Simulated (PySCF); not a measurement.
# C6H8N2O: a tour of settings

Aim: see how C6H8N2O (`N#C[C@H]1C[C@H](C(N)=O)C1`) answers to the choice of functional, basis, grid and SCF options.

Programs: PySCF 2.14.0, with density-fitted response routines of our own. Each step states its level of theory. These are calculated values for one molecule in the gas phase, unless marked as measured. Atoms are numbered from 0 throughout.

### 1 Starting geometry

17 atoms, charge 0, multiplicity 1; geometry from: GFN2-xTB.

Bonds of the start (Å): N0–C1 1.14, C1–C2 1.43, C2–C3 1.55, C3–C4 1.54, C4–C5 1.52, C5–N6 1.35, C5–O7 1.21, C4–C8 1.54, C8–C2 1.55, C2–H9 1.09, C3–H10 1.09, C3–H11 1.09, C4–H12 1.09, N6–H13 1.01, N6–H14 1.00, C8–H15 1.09, C8–H16 1.09.

### 2 Ultraviolet spectrum: OLYP/STO-3G

Job settings and geometry (Å):

```
{"job": {"kind": "uv", "xc": "OLYP", "basis": "STO-3G", "nstates": 25, "ntriplets": 2, "tda": false}, "charge": 0, "multiplicity": 1}
N     -3.559318    -0.773622    -0.936630
C     -2.718568    -0.371594    -0.273092
C     -1.637757     0.119123     0.532620
C     -0.471956    -0.884915     0.681407
C      0.433798     0.047194    -0.153157
C      1.678299     0.509534     0.586368
N      2.670560    -0.411171     0.600556
O      1.774523     1.580304     1.138706
C     -0.692939     1.087988    -0.214313
H     -2.038275     0.500869     1.473740
H     -0.142471    -1.009897     1.711219
H     -0.657589    -1.863662     0.241845
H      0.713371    -0.369024    -1.121865
H      3.524896    -0.199118     1.088564
H      2.585712    -1.299679     0.141352
H     -1.017651     1.366953    -1.214127
H     -0.451634     1.982748     0.356359
```

Method: TDDFT OLYP/STO-3G, vertical, gas phase, core orbitals frozen in the response.

The run is started by

```console
$ OMP_NUM_THREADS=1 python probes_run.py task.json out
```

One launch serves the whole session: the jobs run in the order shown.

Log:

```text
coarse grid: 14688 points
cycle   1  E = -412.5889631153  dE =  1.683e+00  |g| = 8.318e-01  |ddm| = 5.768e+00
cycle   2  E = -410.9105724619  dE =  1.678e+00  |g| = 2.602e+00  |ddm| = 4.051e+00
cycle   3  E = -412.7899590384  dE = -1.879e+00  |g| = 2.948e-01  |ddm| = 3.215e+00
cycle   4  E = -412.8031901167  dE = -1.323e-02  |g| = 1.960e-01  |ddm| = 5.679e-01
cycle   5  E = -412.8120885212  dE = -8.898e-03  |g| = 1.057e-01  |ddm| = 2.908e-01
cycle   6  E = -412.8149680764  dE = -2.880e-03  |g| = 1.380e-02  |ddm| = 1.054e-01
cycle   7  E = -412.8150145019  dE = -4.643e-05  |g| = 5.181e-03  |ddm| = 1.808e-02
cycle   8  E = -412.8150216992  dE = -7.197e-06  |g| = 1.413e-03  |ddm| = 5.390e-03
final grid: 143416 points
cycle   9  E = -412.7710843499  dE =  9.001e-05  |g| = 2.061e-02  |ddm| = 3.780e-02
cycle  10  E = -412.7700261891  dE =  1.058e-03  |g| = 6.366e-02  |ddm| = 1.040e-01
cycle  11  E = -412.7712067273  dE = -1.181e-03  |g| = 1.626e-03  |ddm| = 7.976e-02
cycle  12  E = -412.7712075885  dE = -8.612e-07  |g| = 2.189e-04  |ddm| = 2.522e-03
cycle  13  E = -412.7712075959  dE = -7.415e-09  |g| = 1.670e-04  |ddm| = 3.984e-04
cycle  14  E = -412.7712076022  dE = -6.274e-09  |g| = 6.165e-05  |ddm| = 1.948e-04
cycle  15  E = -412.7712076032  dE = -9.641e-10  |g| = 1.228e-05  |ddm| = 6.913e-05
converged SCF energy = -412.7712076032

Static polarisability (au): isotropic 38.718, principal 24.696 37.667 53.791

Singlet excitations
state   eV       nm        f      main configurations
  1   5.1397    241.2   0.00303   H->L 0.78, H->L+1 0.22
  2   5.3878    230.1   0.00023   H->L+2 0.99
  3   5.5436    223.7   0.00095   H->L+1 0.77, H->L 0.22
  4   6.4176    193.2   0.00041   H-1->L+1 0.56, H-1->L 0.44
  5   6.6141    187.5   0.00011   H-1->L+2 0.99
  6   8.5771    144.6   0.07381   H-2->L 0.28, H-1->L 0.27, H-1->L+1 0.22
  7   8.6344    143.6   0.03475   H-2->L 0.48, H-2->L+1 0.15, H-1->L 0.14
  8   8.8171    140.6   0.00235   H-3->L 0.84
  9   8.8851    139.5   0.00177   H-4->L 0.72, H-4->L+1 0.21
 10   9.0864    136.5   0.00117   H-3->L+1 0.60, H-4->L+2 0.22, H-2->L+1 0.09
 11   9.1579    135.4   0.02846   H->L+3 0.89
 12   9.2928    133.4   0.00130   H-4->L+1 0.28, H-5->L 0.24, H-5->L+1 0.17
 13   9.3427    132.7   0.00374   H-4->L+2 0.29, H-3->L+2 0.20, H-5->L 0.10
 14   9.4046    131.8   0.00399   H-4->L+2 0.33, H-5->L 0.20, H-3->L+1 0.13
 15   9.5997    129.2   0.00653   H-5->L+2 0.79
 16   9.6903    127.9   0.01076   H-6->L 0.50, H-6->L+1 0.23
 17   9.7702    126.9   0.04032   H-5->L+1 0.29, H-5->L 0.23, H-6->L+1 0.12
 18   9.8096    126.4   0.02883   H-2->L+1 0.32, H-2->L 0.12, H-6->L+2 0.11
 19   9.8485    125.9   0.02204   H->L+4 0.55, H->L+5 0.10
 20   9.8766    125.5   0.01038   H-6->L+2 0.68, H-5->L+1 0.08
 21  10.0452    123.4   0.01660   H-2->L+2 0.66, H-3->L+2 0.09
 22  10.0974    122.8   0.02170   H-6->L+1 0.41, H-6->L 0.19, H-8->L 0.12
 23  10.1951    121.6   0.02845   H-7->L 0.44, H->L+5 0.41
 24  10.2795    120.6   0.01055   H-1->L+3 0.56, H-7->L 0.17, H->L+5 0.11
 25  10.3155    120.2   0.01162   H-1->L+3 0.40, H->L+5 0.23, H-7->L 0.11

Triplet excitations (Tamm-Dancoff, eV): 4.6645 5.2349
```

Run time: 38 s. Hardware: 1 thread, shared host.

Frontier orbitals and where they lie:

```tsv
orbital	eV	atoms
HOMO−3	-5.99	N0 40 %, C1 20 %, C2 8 %
HOMO−2	-5.75	N0 80 %, C1 7 %, C2 4 %
HOMO−1	-3.48	N6 61 %, O7 38 %
HOMO	-2.25	O7 82 %, C4 9 %, N6 6 %
LUMO	2.75	C5 27 %, O7 21 %, N0 17 %
LUMO+1	3.06	N0 27 %, C1 26 %, C5 18 %
LUMO+2	3.13	N0 45 %, C1 44 %, H9 5 %
```

With each of the 25 states as a Gaussian band of 0.4 eV half-width at 1/e, the curve within the window shown has maxima at 238 nm (ε 150), 144 nm (ε 4,700), 125 nm (ε 6,700) L/(mol cm). Beyond the last state computed it falls off for lack of states. The curve at chosen wavelengths:

nm, ε (L/mol/cm) and a bar:
```
      117       1191 ######
      123       6002 ##############################
      129       5206 ##########################
      136       2674 #############
      142       4433 ######################
      148       3438 #################
      154        753 ####
      161         34 
      167          1 
      173          1 
      179          5 
      186         15 
      192         20 
      198         18 
      204         16 
      211         28 
      217         52 
      223         86 
      229        120 #
      236        144 #
      242        142 #
      248        119 #
      254         86 
      261         50 
      267         27 
      273         14
```

Further results of this job:

```tsv
property	computed
dipole moment (D)	3.90
polarisability (Å³)	5.74
HOMO–LUMO gap (eV)	5.00
−ε(HOMO) (eV)	2.25
```

### 3 TDDFT and polarisability: LC-wPBE/6-31G*

Settings changed since step 2:

```diff
@@ -1,2 +1,2 @@
-{"job": {"kind": "uv", "xc": "OLYP", "basis": "STO-3G", "nstates": 25, "ntriplets": 2, "tda": false}, "charge": 0, "multiplicity": 1}
+{"job": {"kind": "uv", "xc": "LC-wPBE", "basis": "6-31G*", "nstates": 25, "ntriplets": 2, "tda": true}, "charge": 0, "multiplicity": 1}
 N     -3.559318    -0.773622    -0.936630
```

Method: TDA LC-wPBE/6-31G*, vertical, gas phase, core orbitals frozen in the response.

Log:

```text
coarse grid: 14688 points
cycle   1  E = -417.7434177915  dE =  2.092e+00  |g| = 1.006e+00  |ddm| = 4.117e+00
cycle   2  E = -417.5844731844  dE =  1.589e-01  |g| = 1.440e+00  |ddm| = 2.185e+00
cycle   3  E = -417.9734752236  dE = -3.890e-01  |g| = 6.919e-02  |ddm| = 1.269e+00
cycle   4  E = -417.9746413884  dE = -1.166e-03  |g| = 4.611e-02  |ddm| = 1.062e-01
cycle   5  E = -417.9751083117  dE = -4.669e-04  |g| = 9.001e-03  |ddm| = 4.455e-02
cycle   6  E = -417.9751366310  dE = -2.832e-05  |g| = 4.766e-03  |ddm| = 1.835e-02
cycle   7  E = -417.9751420425  dE = -5.411e-06  |g| = 2.027e-03  |ddm| = 7.250e-03
final grid: 143416 points
cycle   8  E = -417.8743606323  dE = -6.301e-05  |g| = 6.280e-03  |ddm| = 2.519e-02
cycle   9  E = -417.8743631426  dE = -2.510e-06  |g| = 6.349e-03  |ddm| = 9.989e-03
cycle  10  E = -417.8743712318  dE = -8.089e-06  |g| = 1.087e-03  |ddm| = 5.060e-03
cycle  11  E = -417.8743714807  dE = -2.489e-07  |g| = 4.592e-04  |ddm| = 1.097e-03
cycle  12  E = -417.8743715388  dE = -5.815e-08  |g| = 1.376e-04  |ddm| = 7.684e-04
cycle  13  E = -417.8743715441  dE = -5.216e-09  |g| = 5.298e-05  |ddm| = 2.397e-04
cycle  14  E = -417.8743715451  dE = -1.005e-09  |g| = 2.771e-05  |ddm| = 9.509e-05
cycle  15  E = -417.8743715453  dE = -2.493e-10  |g| = 6.275e-06  |ddm| = 6.207e-05
converged SCF energy = -417.8743715453

Static polarisability (au): isotropic 65.800, principal 49.208 63.377 84.814

Singlet excitations
state   eV       nm        f      main configurations
  1   5.8958    210.3   0.00187   H->L 0.76, H->L+2 0.14
  2   7.9038    156.9   0.00007   H-2->L+1 0.20, H-3->L+2 0.17, H-2->L+2 0.10
  3   8.3119    149.2   0.00545   H-2->L+1 0.25, H-3->L+1 0.12, H-3->L+2 0.12
  4   8.3328    148.8   0.01375   H-3->L+1 0.22, H-2->L+2 0.14, H-3->L+2 0.14
  5   8.5476    145.1   0.16644   H-1->L 0.72, H-1->L+2 0.09
  6   9.0937    136.3   0.00923   H-1->L+3 0.57, H-1->L+4 0.24
  7   9.6419    128.6   0.03918   H-3->L 0.15, H-6->L 0.11, H-6->L+2 0.09
  8   9.6793    128.1   0.02512   H-4->L 0.21, H-3->L 0.18, H->L+1 0.15
  9   9.7203    127.6   0.06552   H->L+3 0.43, H-2->L 0.15, H-4->L 0.12
 10   9.8104    126.4   0.03125   H->L+1 0.24, H-5->L+1 0.14, H-5->L 0.10
 11   9.8291    126.1   0.01004   H->L+3 0.18, H->L+2 0.14, H-5->L+2 0.12
 12   9.9264    124.9   0.00257   H-5->L+1 0.30, H-6->L+1 0.15
 13   9.9900    124.1   0.01032   H-5->L+2 0.15, H->L+2 0.11, H-1->L+6 0.11
 14  10.0263    123.7   0.01338   H-1->L+6 0.38, H-1->L+4 0.13, H-1->L+3 0.09
 15  10.1380    122.3   0.02889   H-5->L 0.15, H->L+2 0.13, H->L+1 0.10
 16  10.4581    118.6   0.00689   H-4->L+1 0.41, H-2->L+1 0.11, H-3->L+1 0.09
 17  10.6213    116.7   0.13004   H-2->L+3 0.17, H-4->L+2 0.10, H-2->L 0.08
 18  10.6370    116.6   0.12083   H->L+4 0.30
 19  10.6661    116.2   0.05426   H-4->L+2 0.18, H-3->L+3 0.14, H-3->L+2 0.14
 20  10.7479    115.4   0.02596   H-4->L+2 0.14, H-3->L+3 0.14
 21  10.8293    114.5   0.06036   H-1->L+1 0.13
 22  10.8700    114.1   0.01031   H-2->L+5 0.15, H-4->L 0.09
 23  10.9263    113.5   0.04077   H->L+5 0.37, H-3->L+3 0.14, H-2->L+3 0.09
 24  10.9476    113.3   0.03084   H-1->L+1 0.39
 25  11.0110    112.6   0.05999   H->L+5 0.20

Triplet excitations (Tamm-Dancoff, eV): 5.3169 5.7781
```

It took 1.8 min on 1 thread, shared host.

This run: HOMO -10.16 eV, LUMO 3.10 eV; lowest singlet 5.90 eV.

### 4 NMR shieldings: PBE0/pcSseg-1

Settings changed since step 3:

```diff
@@ -1,2 +1,2 @@
-{"job": {"kind": "uv", "xc": "LC-wPBE", "basis": "6-31G*", "nstates": 25, "ntriplets": 2, "tda": true}, "charge": 0, "multiplicity": 1}
+{"job": {"kind": "nmr", "xc": "PBE0", "basis": "pcSseg-1", "pop": false}, "charge": 0, "multiplicity": 1}
 N     -3.559318    -0.773622    -0.936630
```

With the program's defaults for keys left out, this is: GIAO PBE0/pcSseg-1 NMR shielding, non-relativistic, gas phase.

Log:

```text
coarse grid: 14688 points
cycle   1  E = -417.4044892470  dE =  1.568e+00  |g| = 8.965e-01  |ddm| = 3.853e+00
cycle   2  E = -416.8373810759  dE =  5.671e-01  |g| = 1.903e+00  |ddm| = 2.752e+00
cycle   3  E = -417.5645535081  dE = -7.272e-01  |g| = 1.922e-01  |ddm| = 2.092e+00
cycle   4  E = -417.5715559726  dE = -7.002e-03  |g| = 8.096e-02  |ddm| = 1.904e-01
cycle   5  E = -417.5728741792  dE = -1.318e-03  |g| = 1.487e-02  |ddm| = 6.037e-02
cycle   6  E = -417.5729215373  dE = -4.736e-05  |g| = 4.490e-03  |ddm| = 1.470e-02
cycle   7  E = -417.5729253842  dE = -3.847e-06  |g| = 1.649e-03  |ddm| = 4.908e-03
final grid: 143416 points
cycle   8  E = -417.6344154077  dE = -2.654e-05  |g| = 1.317e-02  |ddm| = 3.647e-02
cycle   9  E = -417.6343314622  dE =  8.395e-05  |g| = 2.454e-02  |ddm| = 2.811e-02
cycle  10  E = -417.6344503201  dE = -1.189e-04  |g| = 2.972e-03  |ddm| = 1.988e-02
cycle  11  E = -417.6344521096  dE = -1.790e-06  |g| = 4.991e-04  |ddm| = 2.446e-03
cycle  12  E = -417.6344521437  dE = -3.412e-08  |g| = 3.100e-04  |ddm| = 5.363e-04
cycle  13  E = -417.6344521627  dE = -1.901e-08  |g| = 7.739e-05  |ddm| = 2.587e-04
cycle  14  E = -417.6344521640  dE = -1.289e-09  |g| = 1.652e-05  |ddm| = 7.458e-05
cycle  15  E = -417.6344521640  dE = -5.286e-11  |g| = 4.937e-06  |ddm| = 1.427e-05
converged SCF energy = -417.6344521640

GIAO shielding tensors (ppm)
atom      isotropic    diamagn.    paramagn.     s11        s22        s33       span
  0 N      -32.839     339.852    -372.691   -192.084   -183.078    276.644    468.728
  1 C       58.411     259.688    -201.276    -63.230    -57.485    295.949    359.179
  2 C      170.283     254.220     -83.937    162.447    170.999    177.402     14.955
  3 C      155.300     247.934     -92.633    140.111    146.417    179.374     39.263
  4 C      152.062     251.644     -99.582    136.223    151.992    167.970     31.747
  5 C       12.745     246.467    -233.722    -78.572     19.259     97.547    176.119
  6 N      157.474     322.294    -164.821     70.881    155.391    246.150    175.270
  7 O      -77.638     400.291    -477.930   -376.263   -200.259    343.607    719.870
  8 C      161.001     247.227     -86.226    143.929    157.964    181.111     37.182
  9 H       28.996      28.936       0.060     23.985     28.524     34.478     10.493
 10 H       29.436      30.924      -1.488     25.985     28.623     33.701      7.716
 11 H       29.163      31.205      -2.042     25.608     28.168     33.712      8.104
 12 H       28.797      33.014      -4.217     24.770     29.041     32.579      7.808
 13 H       27.169      28.928      -1.759     22.471     23.010     36.026     13.555
 14 H       27.255      32.909      -5.655     22.173     26.832     32.759     10.587
 15 H       29.530      30.665      -1.135     26.050     27.464     35.075      9.024
 16 H       28.242      30.546      -2.304     24.699     27.198     32.828      8.129
```

It took 72 s on 1 thread, shared host.

Shifts follow as δ = σ(reference) − σ, with reference shieldings (ppm) from runs at the same level and on the same kind of geometry: 1H TMS 31.72, 13C TMS 186.9, 15N NH3 267.7, 17O H2O 336.1. The references are single molecules in the gas phase, so shifts against H2O, NH3, PH3, H3PO4 or CFCl3 are not on the usual liquid scales and can be off by tens of ppm. Atoms listed in one row are averaged.

```tsv
atoms	environment	σ (ppm)	δ (ppm)	δ scaled to CDCl3
C5	amide carbonyl carbon	12.7	174.2	168.1
C1	nitrile carbon	58.4	128.5	123.5
C4	sp3 CH α to a carbonyl	152.1	34.9	32.1
C3, C8	sp3 CH2 in a ring	158.2	28.8	26.2
C2	sp3 CH α to a nitrile	170.3	16.6	14.3
H13	hydrogen on an amide-type nitrogen	27.17	4.55	–
H14	hydrogen on an amide-type nitrogen	27.25	4.46	–
H12	hydrogen on an sp3 CH α to a carbonyl	28.80	2.92	2.86
H10, H16	hydrogen on an sp3 CH2 in a ring	28.84	2.88	2.82
H9	hydrogen on an sp3 CH α to a nitrile	29.00	2.72	2.67
H11, H15	hydrogen on an sp3 CH2 in a ring	29.35	2.37	2.34
N0	nitrile nitrogen	-32.8	300.6	–
N6	amide-type nitrogen	157.5	110.3	–
O7	amide-type carbonyl oxygen	-77.6	413.7	–
```

The scaled column applies a straight-line fit of computed shieldings to shifts measured in CDCl3 (root-mean-square error 0.16 ppm for H, 1.9 ppm for C).

Ring of atoms C2, C3, C4, C8: NICS(0) -0.2, NICS(1) -0.2, NICS(1)zz 4.9 ppm (means of both faces).

(Continued in part 2 of 2.)
